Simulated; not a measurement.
**La2Ni4Ge3P: relaxing cell and atoms**

The task, for La2Ni4Ge3P: one run (relaxing cell and atoms).

Computed with an electronic-structure code (DFT PBEsol, scalar-relativistic, plane waves, PAW, unless a step's input says otherwise).

## Step 1: The structure to begin with

It takes space group P4mm (No. 99, tetragonal). Conventional cell: a = 4.135 Å, b = 4.135 Å, c = 9.800 Å, α = 90.00°, β = 90.00°, γ = 90.00°. La (site symmetry 4mm) is surrounded by 9 Ge at 3.20 to 3.61 Å and 8 Ni at 3.21 Å and 1 P at 3.61 Å. Ni (site symmetry 2mm) is surrounded by 2 P at 2.37 Å and 2 Ge at 2.37 Å. Around P (site symmetry 4mm) lie 4 Ni at 2.37 Å and 1 Ge at 2.59 Å and 4 La at 3.20 Å. Around Ge (site symmetry 4mm) lie 4 Ni at 2.37 Å and 1 P at 2.59 Å. Around La (site symmetry 4mm) lie 4 P at 3.20 Å and 6 Ge at 3.20 to 3.61 Å and 8 Ni at 3.21 Å. Around Ni (site symmetry 2mm) lie 4 Ge at 2.37 Å. Around Ge (site symmetry 4mm) lie 4 Ni at 2.37 Å and 1 Ge at 2.59 Å.

Structure file:

```
CELL_PARAMETERS angstrom
4.13500 0.00000 0.00000
0.00000 4.13500 0.00000
0.00000 0.00000 9.80000
ATOMIC_POSITIONS crystal
La 0.00000 0.00000 0.00000
Ni 0.00000 0.50000 0.25000
Ni 0.50000 0.00000 0.25000
P 0.00000 0.00000 0.36800
Ge 0.00000 0.00000 0.63200
La 0.50000 0.50000 0.50000
Ni 0.50000 0.00000 0.75000
Ni 0.00000 0.50000 0.75000
Ge 0.50000 0.50000 0.86800
Ge 0.50000 0.50000 0.13200
```

## Step 2: Relaxing cell and atoms: La2Ni4Ge3P, no spin

input.yaml

```yaml
crystal:
  lattice:
    - [4.135, 0.0, 0.0]
    - [0.0, 4.135, 0.0]
    - [0.0, 0.0, 9.8]
  atoms:
    - { symbol: La, position: [0.0, 0.0, 0.0] }
    - { symbol: Ni, position: [0.0, 0.5, 0.25] }
    - { symbol: Ni, position: [0.5, 0.0, 0.25] }
    - { symbol: P, position: [0.0, 0.0, 0.368] }
    - { symbol: Ge, position: [0.0, 0.0, 0.632] }
    - { symbol: La, position: [0.5, 0.5, 0.5] }
    - { symbol: Ni, position: [0.5, 0.0, 0.75] }
    - { symbol: Ni, position: [0.0, 0.5, 0.75] }
    - { symbol: Ge, position: [0.5, 0.5, 0.868] }
    - { symbol: Ge, position: [0.5, 0.5, 0.132] }
scf:
  occupations: { method: gaussian, width: 0.05 }
output:
  forces: true
  stress: true
  eigenvalues: true
  dos: { method: tetrahedron, nscf_kmesh: { grid: [24, 24, 10] }, de: 0.02 }
  write_density: true
  write_potential: true
  elf: true
  volumetric_format: npy
kpoints:
  mp_grid: { grid: [12, 12, 6] }
hamiltonian:
  xc: pbesol
relax:
  f_tol: 0.005
  max_steps: 60
  cell: { stress_tol: 0.03 }
```

Command:

```console
dft run input.yaml --threads 4 --pin off --max-ram 8192MiB --backend cpu --events-out ev --progress --plain --runs-dir out
```

Standard output:

```text
Warning: RAYON_NUM_THREADS=4 ignored (pool sized by the plan → 4); use --threads N
Engine: dft, aarch64-unknown-linux-gnu
Pseudopotentials: kind: paw
Pseudopotential: La, paw, valence charge 11, recommended cutoff 420 eV (normal), La.paw
Pseudopotential: Ni, paw, valence charge 18, recommended cutoff 420 eV (normal), Ni.paw
Pseudopotential: P, paw, valence charge 5, recommended cutoff 420 eV (normal), P.paw
Pseudopotential: Ge, paw, valence charge 14, recommended cutoff 420 eV (normal), Ge.paw
Functional definition: PBEsol
  exchange = pbesol_x
  correlation = pbesol_c
Crystal: 10 atoms, lattice volume = 167.563 Å³
Basis set: ecut = 420 eV, 3265 PW (Γ), exchange–correlation on 60×60×144 points (8 copies of the dense FFT grid, shifted against one another)
Bands: 85, of which v1, the nominal top of the filled ones, is band 71 counted from 1 (70 counted from 0)
Symmetry: 8 space group operations
Space group: P4mm (ITA 99), of the structure as read, at distance tolerance 5.5e-5 Å
k-points: 112 of 864 (time reversal used)
Non-local potential: La, projectors of the file, l = 0: 3, l = 1: 2, l = 2: 2, l = 3: 3
Non-local potential: Ni, projectors of the file, l = 0: 3, l = 1: 2, l = 2: 3, l = 3: 1
Non-local potential: P, projectors of the file, l = 0: 2, l = 1: 2, l = 2: 2
Non-local potential: Ge, projectors of the file, l = 0: 2, l = 1: 2, l = 2: 3, l = 3: 1
PAW form: soft (Blöchl's): semilocal exchange-correlation on the pseudo side does not see the compensation charge
PAW frozen core: La, regenerated for the run's functional, and the local potential with it (the file was generated under x = pbe(κ = 0.804, μ = 0.2195149727645171), c = pbe(β = 0.06672455060314922))
PAW frozen core: Ni, regenerated for the run's functional, and the local potential with it (the file was generated under x = pbe(κ = 0.804, μ = 0.2195149727645171), c = pbe(β = 0.06672455060314922))
PAW frozen core: P, regenerated for the run's functional, and the local potential with it (the file was generated under x = pbe(κ = 0.804, μ = 0.2195149727645171), c = pbe(β = 0.06672455060314922))
PAW frozen core: Ge, regenerated for the run's functional, and the local potential with it (the file was generated under x = pbe(κ = 0.804, μ = 0.2195149727645171), c = pbe(β = 0.06672455060314922))
PAW one-centre angular grid: La, 590 points (default); XC on 64 Gauss nodes
PAW one-centre angular grid: Ni, 590 points (default); XC on 64 Gauss nodes
PAW one-centre angular grid: P, 110 points (default); XC on 64 Gauss nodes
PAW one-centre angular grid: Ge, 590 points (default); XC on 64 Gauss nodes
Initial density: superposition of atomic densities (neutral atoms: chi_scale 0, normalization atom), corrected by the library's trained network
Initial wavefunctions: pseudopotential atomic-orbital guess
Functional: x = pbesol(κ = 0.804, μ = 0.12345679012345678), c = pbesol(β = 0.046)
SCF iter   1: F=—  HF=-49051.095301 eV  |F-HF|=—  |Δ(HF+E_count)|=         —  Δρ=1.59e-2  dr2=6.36e-1  ethr=1.77e-3  ⟨swp⟩=6.5  Hψ=34306  notcnv=0  defer=29
preconditioner: auto → Kerker (q_TF=auto, 2.651 Å⁻¹)  [metal: Δε(μ)=0.004 eV  Ē_g=12.656 eV  σ=0.050 eV  W_gap=0.05  n_scr=56 (ndim 8)  ℏωp=29.4 eV  f_vac=0.000  D(μ)=5.87/eV (n_scr^D=54)]
SCF iter   2: F=—  HF=-49051.063798 eV  |F-HF|=—  |Δ(HF+E_count)|=   3.15e-2  Δρ=4.90e-3  dr2=1.51e-1  ethr=4.51e-4  ⟨swp⟩=2.0  Hψ=13711  notcnv=0  defer=825
SCF iter   3: F=—  HF=-49051.057040 eV  |F-HF|=—  |Δ(HF+E_count)|=   6.76e-3  Δρ=1.50e-3  dr2=3.06e-2  ethr=1.07e-4  ⟨swp⟩=2.0  Hψ=15270  notcnv=0  defer=923
SCF iter   4: F=—  HF=-49051.055191 eV  |F-HF|=—  |Δ(HF+E_count)|=   1.85e-3  Δρ=4.04e-4  dr2=2.79e-3  ethr=2.17e-5  ⟨swp⟩=1.4  Hψ=9025  notcnv=0  defer=923
SCF iter   5: F=—  HF=-49051.055029 eV  |F-HF|=—  |Δ(HF+E_count)|=   1.62e-4  Δρ=2.88e-4  dr2=1.30e-4  ethr=1.98e-6  ⟨swp⟩=2.1  Hψ=14226  notcnv=0  defer=923
SCF iter   6: F=—  HF=-49051.054995 eV  |F-HF|=—  |Δ(HF+E_count)|=   3.48e-5  Δρ=9.51e-5  dr2=1.58e-5  ethr=9.24e-8  ⟨swp⟩=2.0  Hψ=16102  notcnv=0  defer=923
SCF iter   7: F=—  HF=-49051.055020 eV  |F-HF|=—  |Δ(HF+E_count)|=   2.51e-5  Δρ=5.64e-5  dr2=1.18e-5  ethr=1.12e-8  ⟨swp⟩=2.0  Hψ=15280  notcnv=0  defer=919
SCF iter   8: F=—  HF=-49051.055019 eV  |F-HF|=—  |Δ(HF+E_count)|=   7.61e-7  Δρ=1.18e-5  dr2=2.91e-7  ethr=8.35e-9  ⟨swp⟩=1.6  Hψ=8983  notcnv=0  defer=919
SCF iter   9: F=-49051.055019 eV  HF=-49051.055019 eV  |F-HF|=2.51e-8  |Δ(HF+E_count)|=   8.58e-9  Δρ=3.56e-6  dr2=2.18e-8  ethr=7.09e-11  ⟨swp⟩=17.3  Hψ=78986  notcnv=0
SCF 1 converged in 9 iterations: F = -49051.055019 eV  dr2 = 2.18e-8
relax step   1: F+E_penalty+E_count = -49051.05501889 eV  Δ(F+E_penalty+E_count) = +0.000e0 eV  max|allowed force component| = 7.833e-1 eV/Å  Δτ_max = 0.0000 Å  P = -3.076 GPa  Ω = 167.563 Å³  (9 SCF iters, dr2 threshold 1.00e-7 eV, accepted)
[... from here on, the SCF cycles and remarks between the steps are left out ...]
relax step   2: F+E_penalty+E_count = -49051.16324262 eV  Δ(F+E_penalty+E_count) = -1.082e-1 eV  max|allowed force component| = 6.462e-1 eV/Å  Δτ_max = 0.1128 Å  P = -0.339 GPa  Ω = 163.825 Å³  energy of the carried Pulay correction = +7.234e-4 eV  (9 SCF iters, dr2 threshold 1.00e-6 eV, accepted)
relax step   3: F+E_penalty+E_count = -49051.19788505 eV  Δ(F+E_penalty+E_count) = -3.464e-2 eV  max|allowed force component| = 2.714e-1 eV/Å  Δτ_max = 0.0616 Å  P = +0.384 GPa  Ω = 162.977 Å³  energy of the carried Pulay correction = +8.897e-4 eV  (8 SCF iters, dr2 threshold 1.00e-6 eV, accepted)
relax step   4: F+E_penalty+E_count = -49051.19931412 eV  Δ(F+E_penalty+E_count) = -1.429e-3 eV  max|allowed force component| = 2.240e-1 eV/Å  Δτ_max = 0.0457 Å  P = -0.216 GPa  Ω = 164.159 Å³  energy of the carried Pulay correction = +6.581e-4 eV  (7 SCF iters, dr2 threshold 1.00e-6 eV, accepted)
relax step   5: F+E_penalty+E_count = -49051.20546165 eV  Δ(F+E_penalty+E_count) = -6.148e-3 eV  max|allowed force component| = 1.240e-2 eV/Å  Δτ_max = 0.0285 Å  P = +0.003 GPa  Ω = 163.709 Å³  energy of the carried Pulay correction = +7.461e-4 eV  (7 SCF iters, dr2 threshold 1.00e-6 eV, accepted)
relax step   6: F+E_penalty+E_count = -49051.20553383 eV  Δ(F+E_penalty+E_count) = -7.218e-5 eV  max|allowed force component| = 2.322e-3 eV/Å  Δτ_max = 0.0017 Å  P = -0.011 GPa  Ω = 163.713 Å³  energy of the carried Pulay correction = +7.453e-4 eV  (6 SCF iters, dr2 threshold 1.13e-8 eV, accepted)
relax step   7: F+E_penalty+E_count = -49051.20476968 eV  Δ(F+E_penalty+E_count) = +7.642e-4 eV  max|allowed force component| = 2.395e-3 eV/Å  Δτ_max = 0.0000 Å  P = -0.008 GPa  Ω = 163.713 Å³  stress off target by 1.45e-2 GPa  SCF on the basis re-selected at this cell (its energy is not comparable with the rows above)  (6 SCF iters)
basis re-selected at this cell: Δ(F+E_penalty+E_count) = +7.642e-4 eV, ΔP = +0.003 GPa vs the last step (what re-selecting the basis moved, of the pressure what is left beyond the Pulay correction that the steps carried, after the strain that the cell walked since its last selection, with what the two solves' SCF thresholds leave and, on support functions, any second-order correction that the steps lacked; it is no measure of the basis error at this ecutwfc). This SCF's stress stands 1.45e-2 GPa from its target on what of the cell is left free (relax.cell.stress_tol is 3.00e-2 GPa) and its largest allowed force component is 2.39e-3 eV/Å (relax.f_tol is 5.00e-3 eV/Å): within both
NSCF: frozen V_eff on 546 k-points
SCF converged after 6 iterations
Free energy (F): -49051.204770 eV
Harris-Foulkes:  -49051.204770 eV  (|F-HF|=1.46e-11)
Internal energy: -49051.197910 eV  (E = F + TS)
E sigma→0 (E₀):  -49051.201340 eV
Entropy (-TS):   -0.006860 eV (-0.686 meV/atom)
Fermi energy:    14.499886 eV
--- Per-component energies (eV) ---
  E_band       = -1542.050369
  E_kinetic    = 1940.815039
  E_local      = -26122.843494  (includes V_loc(G=0)·N_el)
  E_nonlocal   = 4046.147930
  E_hartree    = 11393.844604
  E_xc         = -908.922637
  E_vxc        = -997.856616  (∫ρ·V_xc dr)
  E_paw        = -23541.928367  (= ΣΔE_a)
  E_vpaw       = -3196.005271  (= ΣTr[D̂ρ^β])
  E_aug_tail   = 0.002768  (compensation charges beyond the density's cutoff)
  E_ewald      = -15862.241832
  E_core_change = 3.928079  (= ΣΔE_core)
  E_smearing   = -0.006860  (= −TS)
  E_closure    = -0.000000  (closes the sum)
  Σ components = -49051.204770   (vs F -49051.204770, Δ=0.00e0)
--- Forces (eV/Å), atoms counted from 1 ---
  atom   1  La     0.00000000     0.00000000    -0.00068698
  atom   2  Ni     0.00000000    -0.00000000     0.00060476
  atom   3  Ni    -0.00000000     0.00000000     0.00060476
  atom   4  P      0.00000000     0.00000000     0.00033530
  atom   5  Ge    -0.00000000    -0.00000000     0.00044411
  atom   6  La     0.00000000     0.00000000    -0.00043767
  atom   7  Ni     0.00000000    -0.00000000     0.00008169
  atom   8  Ni    -0.00000000     0.00000000     0.00008169
  atom   9  Ge    -0.00000000     0.00000000     0.00136862
  atom  10  Ge    -0.00000000    -0.00000000    -0.00239469
  max |Σ_I F_I| component: 1.60e-6 eV/Å
--- Stress (GPa, compression-positive) ---
       -0.005270      -0.000000      -0.000000
       -0.000000      -0.005270      -0.000000
       -0.000000      -0.000000      -0.014509
  P = ⅓ Tr σ = -0.0084 GPa (-0.084 kbar)
--- Band table (eV; the first three rows and the last of 112) ---
  k-point 0: bands = ["-88.3379", "-88.3353", "-88.2636", "-88.2609", "-48.9238", "-48.9201", "-48.9185", "-48.9185", "-48.8507", "-48.8507", "-48.8441", "-48.8404", "-48.8214", "-48.8214", "-48.7983", "-48.7983", "-17.4972", "-17.4695", "-9.6419", "-9.6238", "-9.6143", "-9.6143", "-9.6000", "-9.6000", "-9.5648", "-9.5518", "-9.5423", "-9.5358", "-9.5139", "-9.5139", "-9.4881", "-9.4827", "-9.4608", "-1.6145", "-1.3744", "-1.1901", "-1.1901", "-1.1393", "-1.1393", "2.5709", "4.2549", "4.9420", "6.7608", "8.7879", "10.1603", "10.6437", "10.6437", "11.4233", "11.4233", "11.6549", "11.7984", "11.7984", "11.8611", "11.9321", "11.9762", "12.1829", "12.1829", "12.4084", "12.7937", "13.0618", "13.0618", "13.0627", "13.1261", "13.2446", "13.6412", "13.6412", "13.6850", "13.7529", "13.9051", "14.8198", "15.1913", "15.6964", "15.6964", "16.2772", "16.4196", "16.7037", "16.9288", "16.9288", "17.1857", "17.2367", "17.2451", "17.2519", "17.2519", "17.3348", "17.3528"]
[... 3 lines left out ...]
--- Relaxed structure (6 steps of the walk, 6 accepted, 1 SCFs on fresh bases) ---
  F+E_penalty+E_count = -49051.20476968 eV   max|allowed force component| = 2.395e-3 eV/Å   (the final SCF, on the basis selected at the relaxed cell)
  cell:  # Å, volume = 163.7131 Å³
    - [4.098846891054913, -1.444520241091028e-34, 2.0223283375274394e-33]
    - [-1.444520241091028e-34, 4.098846891054913, 0.0]
    - [4.792942613728877e-33, 0.0, 9.74451052877163]
  atoms:
    - { symbol: La, position: [7.859750377638355e-35, -4.825835240126277e-85, 0.0032029536327585163] }
    - { symbol: Ni, position: [2.707247352297656e-34, 0.5, 0.2591198846450358] }
    - { symbol: Ni, position: [0.5, -1.067832686921209e-68, 0.2591198846450358] }
    - { symbol: P, position: [-5.530935450930689e-35, 2.0590230357872116e-84, 0.3618892459742299] }
    - { symbol: Ge, position: [-5.530935450930689e-35, 4.118046071574423e-84, 0.6293337874665098] }
    - { symbol: La, position: [0.5, 0.5, 0.49420312932216115] }
    - { symbol: Ni, position: [0.5, -3.076265652129281e-68, 0.7464854847396535] }
    - { symbol: Ni, position: [-2.4161454864591954e-34, 0.5, 0.7464854847396535] }
    - { symbol: Ge, position: [0.5, 0.5, 0.8657050123918987] }
    - { symbol: Ge, position: [0.5, 0.5, 0.1344551324430641] }
```

It took 9.2 min on 4 threads of Arm Neoverse V2, shared host; peak memory 3.7 GiB.

Step by step:

```csv
step,energy from step 1 (eV/cell),largest force component (eV/Å),pressure (GPa),volume (Å³)
1,0.0000,0.7833,-3.08,167.56
2,-0.1082,0.6462,-0.34,163.82
3,-0.1429,0.2714,0.38,162.98
4,-0.1443,0.2240,-0.22,164.16
5,-0.1504,0.0124,0.00,163.71
6,-0.1505,0.0023,-0.01,163.71
7,-0.1498,0.0024,-0.01,163.71
```

Step 1 is the start. Step 7 repeats the geometry before it on a plane-wave basis chosen anew for that cell, so its energy need not be comparable with the rows above.

|  | before | after | change |
| --- | --- | --- | --- |
| a (Å) | 4.135 | 4.099 | -0.9 % |
| b (Å) | 4.135 | 4.099 | -0.9 % |
| c (Å) | 9.800 | 9.745 | -0.6 % |
| volume (Å³/atom) | 16.76 | 16.37 | -2.3 % |
| shortest distance (Å) | 2.369 | 2.281 | -3.7 % |
| space group (0.01 Å) | P4mm | P4mm | same |

Forces and stress were held to the start's 8 operations: a distortion of lower symmetry was not tested.

States per cell in windows of 1 eV, from dos.tsv and pdos.tsv (zero at the Fermi level):

```
from  to  total
  -8  -7   0.43
  -7  -6   0.00
  -6  -5   2.65
  -5  -4   4.66
  -4  -3   7.25
  -3  -2  14.80
  -2  -1  16.87
  -1   0   8.76
   0   1   3.92
```

The solved bands begin to run out at 2.8 eV, so nothing above is shown.

A further 86 or so states lie below the table's range.

Density in a lattice plane of the grid's cell (edges 4.10 and 9.74 Å, at 0.000 of the third edge), which holds La and Ni and P and Ge.

Ten even steps from ' ' (0.04 e/Å³) to '@' (51.25 e/Å³):
```
                    
                    
                    
          ..        
        ::@@::      
          ::        
**..              ..
==                  
                    
                    
                    
                    
                    
        ..--..      
        ::@@::      
                    
                    
                    
                    
                    
```
Columns run along the first of these edges and rows up along the second, over one cell in 10 and 20 even steps from the bottom left corner. Atoms in the plane (fractional): La at (0.00, 0.00), Ni at (0.50, 0.26), P at (1.00, 0.36), Ge at (1.00, 0.63), Ni at (0.50, 0.75).

ELF in the same plane.

Ten even steps from '0' (0.01) to '9' (0.83):
```
6993121399
9731333137
0012222210
1222343222
4432585234
2442343244
0045222540
0146434641
3455323554
6642111246
9974222479
1597434795
0295222592
4872353278
6642585246
2222232222
1112222211
9841343148
5893121398
0495010594
```
Columns run along the first of these edges and rows up along the second, over one cell in 10 and 20 even steps from the bottom left corner. Atoms in the plane (fractional): La at (0.00, 0.00), Ni at (0.50, 0.26), P at (1.00, 0.36), Ge at (1.00, 0.63), Ni at (0.50, 0.75).

Both are smooth fields of the valence electrons: close to the nuclei they are not physical.

Outside the cores ELF peaks at 0.81 on the P–Ni line, 0.8 Å from P; 0.80 on the P–Ge line, 0.8 Å from P; 0.59 on the Ge–Ge line, 1.3 Å from Ge.

## Step 3: The runs side by side

| step | volume (Å³/atom) | pressure (GPa) | energy (eV) | gap on the mesh (eV) | time |
| --- | --- | --- | --- | --- | --- |
| 2 | 16.37 | 0.0 | -49051.201 | 0.00 | 9.2 min |

```
            quantity                                                                      value
relaxed cell, step 2  a = 4.099 Å, b = 4.099 Å, c = 9.745 Å, α = 90.00°, β = 90.00°, γ = 90.00°
```

What this shows: Spin-orbit coupling is left out, which matters for the bands of La. The final runs have no spin polarisation, so no magnetic state was tried and one may lie lower.
